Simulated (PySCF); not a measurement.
# B2H6OSSi: NMR shifts at several levels of theory, part 2 of 2

PySCF 2.14.0. Atoms count from 0. Earlier steps stand in the parts before.

## Step 9: Shielding tensors: KT2/pcSseg-2

What the job is given:

```
{"job": {"kind": "nmr", "xc": "KT2", "basis": "pcSseg-2", "pop": false}, "charge": 0, "multiplicity": 1}
B      1.776020     0.802555     0.307834
O      1.111869    -0.163121    -0.336243
B      0.468868    -1.137989    -0.989719
S     -1.321587    -1.390829    -0.868902
Si    -1.884457     0.185333     0.496729
H      2.197058     0.570191     1.417509
H      1.921610     1.870424    -0.241411
H      1.083136    -1.896260    -1.698583
H     -1.203315     0.018348     1.813368
H     -3.358441     0.062976     0.668472
H     -1.547422     1.525248    -0.066101
```

Method: GIAO KT2/pcSseg-2 NMR shielding, non-relativistic, gas phase.

Standard output:

```text
coarse grid: 10232 points
cycle   1  E = -824.0107374744  dE =  2.939e-01  |g| = 7.680e-01  |ddm| = 3.030e+00
cycle   2  E = -823.3957316505  dE =  6.150e-01  |g| = 1.840e+00  |ddm| = 1.266e+00
cycle   3  E = -824.1081246935  dE = -7.124e-01  |g| = 2.187e-01  |ddm| = 1.000e+00
cycle   4  E = -824.1163779499  dE = -8.253e-03  |g| = 1.188e-01  |ddm| = 2.849e-01
cycle   5  E = -824.1202973094  dE = -3.919e-03  |g| = 2.411e-02  |ddm| = 1.544e-01
cycle   6  E = -824.1204645798  dE = -1.673e-04  |g| = 7.779e-03  |ddm| = 3.815e-02
cycle   7  E = -824.1204824450  dE = -1.787e-05  |g| = 2.503e-03  |ddm| = 1.118e-02
cycle   8  E = -824.1204841292  dE = -1.684e-06  |g| = 9.976e-04  |ddm| = 3.665e-03
final grid: 89528 points
cycle   9  E = -824.1688785340  dE = -2.852e-04  |g| = 1.439e-02  |ddm| = 3.052e-01
cycle  10  E = -824.1688474029  dE =  3.113e-05  |g| = 1.431e-02  |ddm| = 2.220e-02
cycle  11  E = -824.1688861540  dE = -3.875e-05  |g| = 6.551e-03  |ddm| = 2.067e-02
cycle  12  E = -824.1688984024  dE = -1.225e-05  |g| = 1.607e-03  |ddm| = 6.288e-03
cycle  13  E = -824.1688989105  dE = -5.081e-07  |g| = 2.623e-04  |ddm| = 1.032e-03
cycle  14  E = -824.1688989220  dE = -1.149e-08  |g| = 8.722e-05  |ddm| = 2.582e-04
cycle  15  E = -824.1688989241  dE = -2.106e-09  |g| = 2.519e-05  |ddm| = 1.039e-04
cycle  16  E = -824.1688989243  dE = -1.678e-10  |g| = 4.538e-06  |ddm| = 3.045e-05
converged SCF energy = -824.1688989243

GIAO shielding tensors (ppm)
atom      isotropic    diamagn.    paramagn.     s11        s22        s33       span
  0 B       56.900     197.405    -140.506      8.703     60.087    101.909     93.206
  1 O       -1.211     395.890    -397.100   -151.666     36.702    111.332    262.998
  2 B       62.027     197.808    -135.781     16.233     71.491     98.357     82.124
  3 S      654.276    1060.938    -406.662    456.141    714.122    792.564    336.423
  4 Si     415.936     883.018    -467.082    380.383    405.026    462.398     82.014
  5 H       25.652      29.378      -3.726     24.787     25.341     26.829      2.042
  6 H       25.647      29.297      -3.650     24.789     25.363     26.791      2.002
  7 H       25.295      26.021      -0.726     22.747     23.235     29.904      7.157
  8 H       26.559      30.518      -3.959     23.382     24.560     31.734      8.352
  9 H       26.707      28.447      -1.740     23.526     24.674     31.922      8.395
 10 H       26.559      30.520      -3.961     23.387     24.568     31.723      8.335
```

It took 38 s on 1 thread of Arm Neoverse V2, shared host; peak memory 0.87 GiB.

This run: δ B0 41.4, B2 36.3, O1 325.6, S3 -129, H7 5.88, H5 5.53 ppm (means over like atoms).

## Step 10: Nuclear shieldings: KT3/pcSseg-2

Settings changed since step 9:

```diff
@@ -1,2 +1,2 @@
-{"job": {"kind": "nmr", "xc": "KT2", "basis": "pcSseg-2", "pop": false}, "charge": 0, "multiplicity": 1}
+{"job": {"kind": "nmr", "xc": "KT3", "basis": "pcSseg-2", "pop": false}, "charge": 0, "multiplicity": 1}
 B      1.776020     0.802555     0.307834
```

Method: GIAO KT3/pcSseg-2 NMR shielding, non-relativistic, gas phase.

Standard output:

```text
coarse grid: 10232 points
cycle   1  E = -823.3427132820  dE =  2.704e-01  |g| = 7.630e-01  |ddm| = 2.831e+00
cycle   2  E = -822.7624763882  dE =  5.802e-01  |g| = 1.795e+00  |ddm| = 1.292e+00
cycle   3  E = -823.4404476096  dE = -6.780e-01  |g| = 2.135e-01  |ddm| = 9.970e-01
cycle   4  E = -823.4485511465  dE = -8.104e-03  |g| = 1.120e-01  |ddm| = 2.741e-01
cycle   5  E = -823.4520394293  dE = -3.488e-03  |g| = 2.328e-02  |ddm| = 1.461e-01
cycle   6  E = -823.4521996043  dE = -1.602e-04  |g| = 7.758e-03  |ddm| = 3.711e-02
cycle   7  E = -823.4522178409  dE = -1.824e-05  |g| = 2.321e-03  |ddm| = 1.080e-02
cycle   8  E = -823.4522193029  dE = -1.462e-06  |g| = 8.879e-04  |ddm| = 3.323e-03
final grid: 89528 points
cycle   9  E = -823.4979675162  dE = -2.909e-04  |g| = 1.503e-02  |ddm| = 1.890e-01
cycle  10  E = -823.4979188976  dE =  4.862e-05  |g| = 2.000e-02  |ddm| = 1.717e-02
cycle  11  E = -823.4979812010  dE = -6.230e-05  |g| = 7.105e-03  |ddm| = 1.266e-02
cycle  12  E = -823.4979897688  dE = -8.568e-06  |g| = 1.561e-03  |ddm| = 4.064e-03
cycle  13  E = -823.4979904377  dE = -6.690e-07  |g| = 2.419e-04  |ddm| = 1.884e-03
cycle  14  E = -823.4979904542  dE = -1.650e-08  |g| = 6.941e-05  |ddm| = 3.512e-04
cycle  15  E = -823.4979904557  dE = -1.471e-09  |g| = 2.702e-05  |ddm| = 1.010e-04
cycle  16  E = -823.4979904559  dE = -2.110e-10  |g| = 5.500e-06  |ddm| = 3.676e-05
converged SCF energy = -823.4979904559

GIAO shielding tensors (ppm)
atom      isotropic    diamagn.    paramagn.     s11        s22        s33       span
  0 B       58.765     196.828    -138.063     13.628     60.525    102.141     88.513
  1 O       15.396     398.693    -383.298   -124.467     51.424    119.230    243.698
  2 B       62.751     197.333    -134.582     18.106     72.081     98.065     79.958
  3 S      657.571    1060.989    -403.417    466.295    713.217    793.202    326.908
  4 Si     418.443     882.233    -463.790    385.901    407.207    462.221     76.320
  5 H       25.973      29.728      -3.755     25.153     25.581     27.186      2.033
  6 H       25.968      29.643      -3.675     25.154     25.601     27.150      1.995
  7 H       25.596      26.498      -0.902     23.080     23.571     30.137      7.057
  8 H       26.893      31.115      -4.222     23.788     24.942     31.949      8.161
  9 H       27.044      28.763      -1.718     23.878     25.041     32.214      8.335
 10 H       26.894      31.119      -4.224     23.793     24.950     31.939      8.147
```

Wall time 38 s (1 thread of Arm Neoverse V2, shared host); peak memory 0.87 GiB.

Key values: δ B0 39.9, B2 35.9, O1 308.4, S3 -132, H7 5.76, H5 5.38 ppm (means over like atoms).

## Step 11: NMR shieldings: B97-D/pcSseg-2

Settings changed since step 10:

```diff
@@ -1,2 +1,2 @@
-{"job": {"kind": "nmr", "xc": "KT3", "basis": "pcSseg-2", "pop": false}, "charge": 0, "multiplicity": 1}
+{"job": {"kind": "nmr", "xc": "B97-D", "basis": "pcSseg-2", "pop": false}, "charge": 0, "multiplicity": 1}
 B      1.776020     0.802555     0.307834
```

Method: GIAO B97-D/pcSseg-2 NMR shielding, non-relativistic, gas phase.

Standard output:

```text
coarse grid: 10232 points
cycle   1  E = -816.2141476154  dE =  2.487e-01  |g| = 7.609e-01  |ddm| = 2.388e+00
cycle   2  E = -815.6568533901  dE =  5.573e-01  |g| = 1.789e+00  |ddm| = 1.221e+00
cycle   3  E = -816.3085600131  dE = -6.517e-01  |g| = 2.189e-01  |ddm| = 9.275e-01
cycle   4  E = -816.3170141020  dE = -8.454e-03  |g| = 1.189e-01  |ddm| = 2.753e-01
cycle   5  E = -816.3208041197  dE = -3.790e-03  |g| = 2.003e-02  |ddm| = 1.444e-01
cycle   6  E = -816.3209072638  dE = -1.031e-04  |g| = 8.798e-03  |ddm| = 3.391e-02
cycle   7  E = -816.3209310030  dE = -2.374e-05  |g| = 2.393e-03  |ddm| = 1.159e-02
cycle   8  E = -816.3209325851  dE = -1.582e-06  |g| = 8.511e-04  |ddm| = 3.376e-03
final grid: 89528 points
cycle   9  E = -816.3347286032  dE = -1.643e-04  |g| = 8.382e-03  |ddm| = 5.845e-02
cycle  10  E = -816.3347289428  dE = -3.396e-07  |g| = 5.297e-03  |ddm| = 1.153e-02
cycle  11  E = -816.3347333580  dE = -4.415e-06  |g| = 2.294e-03  |ddm| = 7.434e-03
cycle  12  E = -816.3347346851  dE = -1.327e-06  |g| = 6.248e-04  |ddm| = 2.496e-03
cycle  13  E = -816.3347347677  dE = -8.258e-08  |g| = 1.859e-04  |ddm| = 4.997e-04
cycle  14  E = -816.3347347732  dE = -5.515e-09  |g| = 7.586e-05  |ddm| = 1.831e-04
cycle  15  E = -816.3347347747  dE = -1.468e-09  |g| = 1.235e-05  |ddm| = 7.463e-05
cycle  16  E = -816.3347347747  dE = -4.002e-11  |g| = 4.487e-06  |ddm| = 1.830e-05
converged SCF energy = -816.3347347747

GIAO shielding tensors (ppm)
atom      isotropic    diamagn.    paramagn.     s11        s22        s33       span
  0 B       55.398     196.112    -140.714      8.837     56.533    100.824     91.987
  1 O       14.527     408.766    -394.239   -128.659     50.418    121.823    250.482
  2 B       58.949     196.281    -137.331     12.646     68.062     96.139     83.493
  3 S      636.631    1060.212    -423.580    437.136    696.922    775.837    338.701
  4 Si     397.386     880.812    -483.426    363.861    385.197    443.098     79.237
  5 H       25.927      30.114      -4.186     25.148     25.501     27.133      1.985
  6 H       25.923      30.052      -4.130     25.146     25.529     27.092      1.946
  7 H       25.594      27.443      -1.849     23.220     23.542     30.018      6.798
  8 H       26.859      31.011      -4.152     23.790     24.929     31.860      8.070
  9 H       27.017      28.793      -1.776     23.880     25.042     32.128      8.248
 10 H       26.861      31.015      -4.154     23.795     24.937     31.850      8.055
```

Run time: 39 s. Hardware: 1 thread of Arm Neoverse V2, shared host; peak memory 0.87 GiB.

This run: δ B0 41.0, B2 37.4, O1 310.7, S3 -133, H7 5.80, H5 5.47 ppm (means over like atoms).

## Step 12: NMR shieldings: B3LYP/pcSseg-2

Settings changed since step 11:

```diff
@@ -1,2 +1,2 @@
-{"job": {"kind": "nmr", "xc": "B97-D", "basis": "pcSseg-2", "pop": false}, "charge": 0, "multiplicity": 1}
+{"job": {"kind": "nmr", "xc": "B3LYP", "basis": "pcSseg-2", "pop": false}, "charge": 0, "multiplicity": 1}
 B      1.776020     0.802555     0.307834
```

Level: GIAO B3LYP/pcSseg-2 NMR shielding, non-relativistic, gas phase.

Standard output:

```text
coarse grid: 10232 points
cycle   1  E = -816.3770510850  dE =  2.714e-01  |g| = 6.820e-01  |ddm| = 2.349e+00
cycle   2  E = -816.1668202432  dE =  2.102e-01  |g| = 1.252e+00  |ddm| = 8.733e-01
cycle   3  E = -816.4552046765  dE = -2.884e-01  |g| = 1.265e-01  |ddm| = 5.799e-01
cycle   4  E = -816.4580444947  dE = -2.840e-03  |g| = 6.160e-02  |ddm| = 1.521e-01
cycle   5  E = -816.4589911386  dE = -9.466e-04  |g| = 5.982e-03  |ddm| = 6.642e-02
cycle   6  E = -816.4589964738  dE = -5.335e-06  |g| = 2.843e-03  |ddm| = 9.261e-03
final grid: 89528 points
cycle   7  E = -816.4701931639  dE = -6.413e-05  |g| = 4.389e-03  |ddm| = 4.309e-02
cycle   8  E = -816.4701890169  dE =  4.147e-06  |g| = 5.657e-03  |ddm| = 1.059e-02
cycle   9  E = -816.4701981972  dE = -9.180e-06  |g| = 6.544e-04  |ddm| = 6.137e-03
cycle  10  E = -816.4701982663  dE = -6.913e-08  |g| = 3.522e-04  |ddm| = 5.953e-04
cycle  11  E = -816.4701982870  dE = -2.063e-08  |g| = 9.824e-05  |ddm| = 2.012e-04
cycle  12  E = -816.4701982887  dE = -1.733e-09  |g| = 1.534e-05  |ddm| = 7.207e-05
cycle  13  E = -816.4701982888  dE = -5.639e-11  |g| = 2.869e-06  |ddm| = 1.886e-05
converged SCF energy = -816.4701982888

GIAO shielding tensors (ppm)
atom      isotropic    diamagn.    paramagn.     s11        s22        s33       span
  0 B       51.522     193.944    -142.421      0.420     52.983    101.163    100.743
  1 O        8.120     407.839    -399.719   -144.849     47.787    121.422    266.272
  2 B       54.713     193.937    -139.224      4.113     63.888     96.137     92.024
  3 S      631.451    1059.244    -427.794    415.351    695.440    783.561    368.210
  4 Si     386.930     879.310    -492.380    353.530    375.388    431.872     78.341
  5 H       25.924      29.979      -4.054     25.113     25.508     27.152      2.039
  6 H       25.919      29.928      -4.009     25.110     25.538     27.109      1.998
  7 H       25.590      27.721      -2.131     23.181     23.524     30.065      6.884
  8 H       26.891      30.562      -3.671     23.778     24.961     31.934      8.155
  9 H       27.021      28.639      -1.618     23.804     25.012     32.246      8.442
 10 H       26.893      30.566      -3.673     23.783     24.970     31.925      8.141
```

Wall time 30 s (1 thread of Arm Neoverse V2, shared host); peak memory 1.1 GiB.

Key values: δ B0 44.9, B2 41.7, O1 317.7, S3 -139, H7 5.80, H5 5.47 ppm (means over like atoms).

## Step 13: Side by side: NMR shifts

Shifts (ppm) of some atoms, chosen among heavy atoms and hydrogens apart, means over like atoms, with basis size and wall time:

```tsv
run	H7	H5	B0	B2	O1	S3	Si4	functions	time
HF/pcSseg-2	5.42	5.08	43.8	42.7	242.9	-186	-55.1	278	18 s
LDA/pcSseg-2	6.14	5.90	49.0	40.8	366.5	-130	-70.0	278	30 s
PBE/pcSseg-2	6.00	5.70	44.1	38.6	341.6	-133	-65.0	278	38 s
BLYP/pcSseg-2	5.89	5.57	43.4	39.6	336.7	-122	-65.6	278	36 s
BP86/pcSseg-2	5.97	5.66	43.5	38.5	335.6	-133	-64.1	278	36 s
OPBE/pcSseg-2	5.96	5.64	41.8	36.2	318.0	-145	-58.1	278	39 s
KT2/pcSseg-2	5.88	5.53	41.4	36.3	325.6	-129	-64.9	278	38 s
KT3/pcSseg-2	5.76	5.38	39.9	35.9	308.4	-132	-60.2	278	38 s
B97-D/pcSseg-2	5.80	5.47	41.0	37.4	310.7	-133	-60.8	278	39 s
B3LYP/pcSseg-2	5.80	5.47	44.9	41.7	317.7	-139	-62.3	278	30 s
```

## Step 14: Results

This closing draws on all 2 parts.

```
                                                            quantity                 value
                                                         point group                    Cs
                                rotational constants (main isotopes)  4.37, 2.27, 1.54 GHz
1H shifts against TMS (HF/pcSseg-2, means over atoms taken as alike)  5.42, 5.08, 4.18 ppm
                           11B shifts against BF3·OEt2 (HF/pcSseg-2)        43.8, 42.7 ppm
                                17O shifts against H2O (HF/pcSseg-2)             242.9 ppm
                                33S shifts against CS2 (HF/pcSseg-2)              -186 ppm
                               29Si shifts against TMS (HF/pcSseg-2)             -55.1 ppm
                                            range of the shift of O1    242.9 to 366.5 ppm
```

What this shows: Single values in the summary come from the first run of each kind that ended normally (HF/pcSseg-2), which need not be the best level. Relaxing lowered the energy by 0.183 eV in 5 steps; the close pair that moved most is B2–S3, from 1.755 to 1.812 Å. No frequency check was run at this level, so the end point may be a saddle. At HF/pcSseg-2: The largest span, 382 ppm, is at S3, where the paramagnetic term is -351 ppm. In ppm, O1 moves most: its shift spreads over 123.6 ppm, from 242.9 (HF/pcSseg-2) to 366.5 (LDA/pcSseg-2).
